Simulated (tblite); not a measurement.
**GFN1-xTB run of Si3Cl6 (cyclo-(SiCl2)3)**

Aim: the solvation energy at fixed shape (GBSA, acetone) of Si3Cl6 (cyclo-(SiCl2)3) at GFN1-xTB, from 2 runs. 

Program for the calculation: tblite 0.8.0.

8 further runs of the same task are left out: 8 set aside as unsound or not needed.

## 1. The structure to begin with

Si3Cl6: 9 atoms, total charge 0, spin state singlet. Geometry: relaxed at GFN2-xTB.

Bond lengths: Si1–Cl2 2.038 Å, Si1–Cl3 2.037 Å, Si4–Cl5 2.038 Å, Si4–Cl6 2.038 Å, Si1–Si7 2.421 Å, Si4–Si7 2.422 Å, Si7–Cl8 2.037 Å, Si7–Cl9 2.038 Å. Some angles: Cl2–Si1–Cl3 103.8°, Cl2–Si1–Si7 122.0°, Cl3–Si1–Si7 122.6°, Cl5–Si4–Cl6 103.8°, Cl5–Si4–Si7 122.3°, Cl6–Si4–Si7 122.2°, Si1–Si7–Si4 60.1°, Si1–Si7–Cl8 122.5°, Si1–Si7–Cl9 122.1°, Si4–Si7–Cl8 122.5°. 

## 2. Energy and gradient at GFN1-xTB

Input file geom.xyz:

```xyz
9
cyclo-(SiCl2)3
Si     0.639100    -0.182740     1.231120
Cl     1.417780     1.248310     2.455450
Cl     1.010930    -1.924550     2.220160
Si    -1.386210     0.186320    -0.048710
Cl    -2.422890     1.939030     0.032840
Cl    -2.840790    -1.230360    -0.223700
Si     0.746700    -0.005040    -1.180470
Cl     1.632700     1.569360    -2.122430
Cl     1.202670    -1.600330    -2.364270
```

Input file run.py:

```python
# GFN1-xTB energy and gradient
import json
import numpy as np
from tblite.interface import Calculator
from tblite.interface import symbols_to_numbers

symbols = list(map(str, np.loadtxt("geom.xyz", skiprows=2, usecols=0, dtype=str, ndmin=1)))
numbers = np.array(symbols_to_numbers(symbols))
positions = np.loadtxt("geom.xyz", skiprows=2, usecols=(1, 2, 3), ndmin=2) / 0.5291772

calculator = Calculator("GFN1-xTB", numbers, positions, charge=0, uhf=0)
res = calculator.singlepoint()

print(f"Total energy: {res.get('energy') * 627.5095:.8f} kcal/mol")
eps = np.atleast_2d(res.get("orbital-energies")) * 27.211386
occ = np.atleast_2d(res.get("orbital-occupations"))
filled = occ.sum(axis=0) if eps.shape[0] == 1 else occ[0]
homo = np.nonzero(filled > 0.5)[0].max()
print(f"HOMO {eps[0, homo]:.4f} eV")
if homo + 1 < eps.shape[1]:
    print(f"LUMO {eps[0, homo + 1]:.4f} eV, gap {eps[0, homo + 1] - eps[0, homo]:.4f} eV")
mu = res.get("dipole") * 2.541746
print(f"dipole: {np.linalg.norm(mu):.4f} D, components " + " ".join(f"{c:.4f}" for c in mu))
q = res.get("charges")
g = res.get("gradient")
print("atom     charge      dE/dx        dE/dy        dE/dz   (Eh/bohr)")
for i, s in enumerate(symbols):
    print(f"{s:<2}{i + 1:<3} {q[i]:9.4f} {g[i, 0]:12.7f} {g[i, 1]:12.7f} {g[i, 2]:12.7f}")
print(f"gradient norm {np.linalg.norm(g):.6f} Eh/bohr")
out = {k: np.asarray(res.get(k)).tolist() for k in ("energy", "gradient", "charges", "dipole", "orbital-energies", "orbital-occupations")}
out.update(symbols=symbols, positions=(positions * 0.529177210903).tolist())
json.dump(out, open("results.json", "w"))
```

Launch:

```bash
$ python run.py
```

The log of the run:

```text
------------------------------------------------------------
  cycle        total energy    energy error   density error
------------------------------------------------------------
      1     -31.44640721596  -3.1527517E+01   4.5984235E-01
      2     -31.44656974713  -1.6253117E-04   2.7290700E-01
      3     -31.44618116986   3.8857727E-04   2.1328523E-02
      4     -31.44668856766  -5.0739780E-04   1.5839915E-02
      5     -31.44672548447  -3.6916816E-05   1.0299089E-02
      6     -31.44703273934  -3.0725486E-04   2.1178954E-04
      7     -31.44703286558  -1.2624526E-07   8.3560865E-05
      8     -31.44703287793  -1.2347012E-08   8.1308741E-06
------------------------------------------------------------

 total:                                   0.017 sec
Total energy: -19733.31187771 kcal/mol
HOMO -10.1650 eV
LUMO -7.1786 eV, gap 2.9864 eV
dipole: 0.0137 D, components 0.0061 -0.0054 0.0110
atom     charge      dE/dx        dE/dy        dE/dz   (Eh/bohr)
Si1      0.2644    0.0004602   -0.0002924    0.0002907
Cl2     -0.1325   -0.0011972   -0.0063633   -0.0012107
Cl3     -0.1316    0.0004454    0.0067168   -0.0002938
Si4      0.2643   -0.0005391    0.0000801   -0.0000720
Cl5     -0.1323   -0.0001046   -0.0065352   -0.0005476
Cl6     -0.1323    0.0015836    0.0063378    0.0005284
Si7      0.2644    0.0002727    0.0002063   -0.0000844
Cl8     -0.1318   -0.0013656   -0.0065509    0.0002416
Cl9     -0.1327    0.0004446    0.0064008    0.0011477
gradient norm 0.016214 Eh/bohr
```

It took 0.14 s on 1 thread of Intel Xeon 6975P-C (Granite Rapids), shared host.

## 3. A single-point energy at GFN1-xTB (GBSA acetone)

Input file molecule.sdf:

```

     RDKit          3D

  9  9  0  0  0  0  0  0  0  0999 V2000
    0.6391   -0.1827    1.2311 Si  0  0  0  0  0  4  0  0  0  0  0  0
    1.4178    1.2483    2.4554 Cl  0  0  0  0  0  0  0  0  0  0  0  0
    1.0109   -1.9246    2.2202 Cl  0  0  0  0  0  0  0  0  0  0  0  0
   -1.3862    0.1863   -0.0487 Si  0  0  0  0  0  4  0  0  0  0  0  0
   -2.4229    1.9390    0.0328 Cl  0  0  0  0  0  0  0  0  0  0  0  0
   -2.8408   -1.2304   -0.2237 Cl  0  0  0  0  0  0  0  0  0  0  0  0
    0.7467   -0.0050   -1.1805 Si  0  0  0  0  0  4  0  0  0  0  0  0
    1.6327    1.5694   -2.1224 Cl  0  0  0  0  0  0  0  0  0  0  0  0
    1.2027   -1.6003   -2.3643 Cl  0  0  0  0  0  0  0  0  0  0  0  0
  2  1  1  0
  3  1  1  0
  4  1  1  0
  5  4  1  0
  6  4  1  0
  7  4  1  0
  7  1  1  0
  8  7  1  0
  9  7  1  0
M  END
$$$$
```

Input file script.py:

```python
import json
import numpy as np
from tblite.interface import Calculator
from rdkit import Chem

mol = Chem.MolFromMolFile("molecule.sdf", removeHs=False, sanitize=False)
symbols = [a.GetSymbol() for a in mol.GetAtoms()]
numbers = np.array([a.GetAtomicNum() for a in mol.GetAtoms()])
positions = mol.GetConformer().GetPositions() / 0.529177210903

calc = Calculator("GFN1-xTB", numbers, positions, charge=0, uhf=0)
calc.add("gbsa-solvation", "acetone")
result = calc.singlepoint()

print(f"Energy: {result.get('energy'):.8f} Eh")
eps = np.atleast_2d(result.get("orbital-energies")) * 27.211386
occ = np.atleast_2d(result.get("orbital-occupations"))
filled = occ.sum(axis=0) if eps.shape[0] == 1 else occ[0]
homo = np.nonzero(filled > 0.5)[0].max()
print("  MO   occupation   energy/eV")
for i in range(max(0, homo - 4), min(eps.shape[1], homo + 5)):
    print(f"{i + 1:4d} {filled[i]:10.4f} {eps[0, i]:12.4f}")
mu = result.get("dipole") * 2.541746
print(f"|mu|: {np.linalg.norm(mu):.4f} D, components " + " ".join(f"{c:.4f}" for c in mu))
q = result.get("charges")
print("Charges:", " ".join(f"{s}{i + 1}={c:+.4f}" for i, (s, c) in enumerate(zip(symbols, q))))
out = {k: np.asarray(result.get(k)).tolist() for k in ("energy", "gradient", "charges", "dipole", "orbital-energies", "orbital-occupations")}
out.update(symbols=symbols, positions=(positions * 0.529177210903).tolist())
json.dump(out, open("results.json", "w"))
```

Launch:

```bash
$ python script.py
```

The log of the run:

```text
------------------------------------------------------------
  cycle        total energy    energy error   density error
------------------------------------------------------------
      1     -31.45634520013  -3.1528966E+01   4.5897319E-01
      2     -31.45662345810  -2.7825797E-04   2.7311521E-01
      3     -31.45591592630   7.0753180E-04   2.0510749E-02
      4     -31.45694552112  -1.0295948E-03   7.2578886E-03
      5     -31.45690137001   4.4151107E-05   6.0539017E-03
      6     -31.45700211866  -1.0074865E-04   3.1181560E-05
      7     -31.45700211938  -7.1960571E-10   2.2624812E-05
      8     -31.45700211971  -3.2728309E-10   1.1049836E-05
------------------------------------------------------------

 total:                                   0.017 sec
Energy: -31.45700212 Eh
  MO   occupation   energy/eV
  23     2.0000     -12.4677
  24     2.0000     -12.4219
  25     2.0000     -12.4213
  26     2.0000     -10.0204
  27     2.0000     -10.0148
  28     0.0000      -7.0239
  29     0.0000      -5.6586
  30     0.0000      -4.5446
  31     0.0000      -4.5319
|mu|: 0.0146 D, components 0.0074 -0.0042 0.0119
Charges: Si1=+0.2827 Cl2=-0.1416 Cl3=-0.1407 Si4=+0.2826 Cl5=-0.1414 Cl6=-0.1415 Si7=+0.2826 Cl8=-0.1408 Cl9=-0.1419
```

Run time: 0.16 s. Hardware: 1 thread of Intel Xeon 6975P-C (Granite Rapids), shared host.

## 4. Summary of results

Level: GFN1-xTB.

| quantity | value |
| --- | --- |
| gas phase: total energy | -31.44703 Eh |
| gas phase: dipole moment | 0.01 D |
| gas phase: HOMO energy | -10.16 eV |
| gas phase: LUMO energy | -7.18 eV |
| gas phase: HOMO–LUMO gap | 2.99 eV |
| gas phase: largest force on an atom | 0.346 eV/Å |
| GBSA, acetone: total energy | -31.45700 Eh |
| GBSA, acetone: dipole moment | 0.01 D |
| GBSA, acetone: HOMO energy | -10.01 eV |
| GBSA, acetone: LUMO energy | -7.02 eV |
| GBSA, acetone: HOMO–LUMO gap | 2.99 eV |
| GBSA, acetone: largest force on an atom | 0.424 eV/Å |
| energy change from gas to solvent at fixed shape | -0.271 eV |

The solvent model (GBSA, acetone) lowers the energy by 0.27 eV (−6.3 kcal/mol) at the same shape. The largest force (GBSA, acetone) is 0.42 eV/Å: the shape isn't a stationary point for this species at this level. The largest force (gas phase) is 0.35 eV/Å: the shape isn't a stationary point for this species at this level. Mulliken charges (GBSA, acetone) run from -0.14 on Cl9 to +0.28 on Si1.
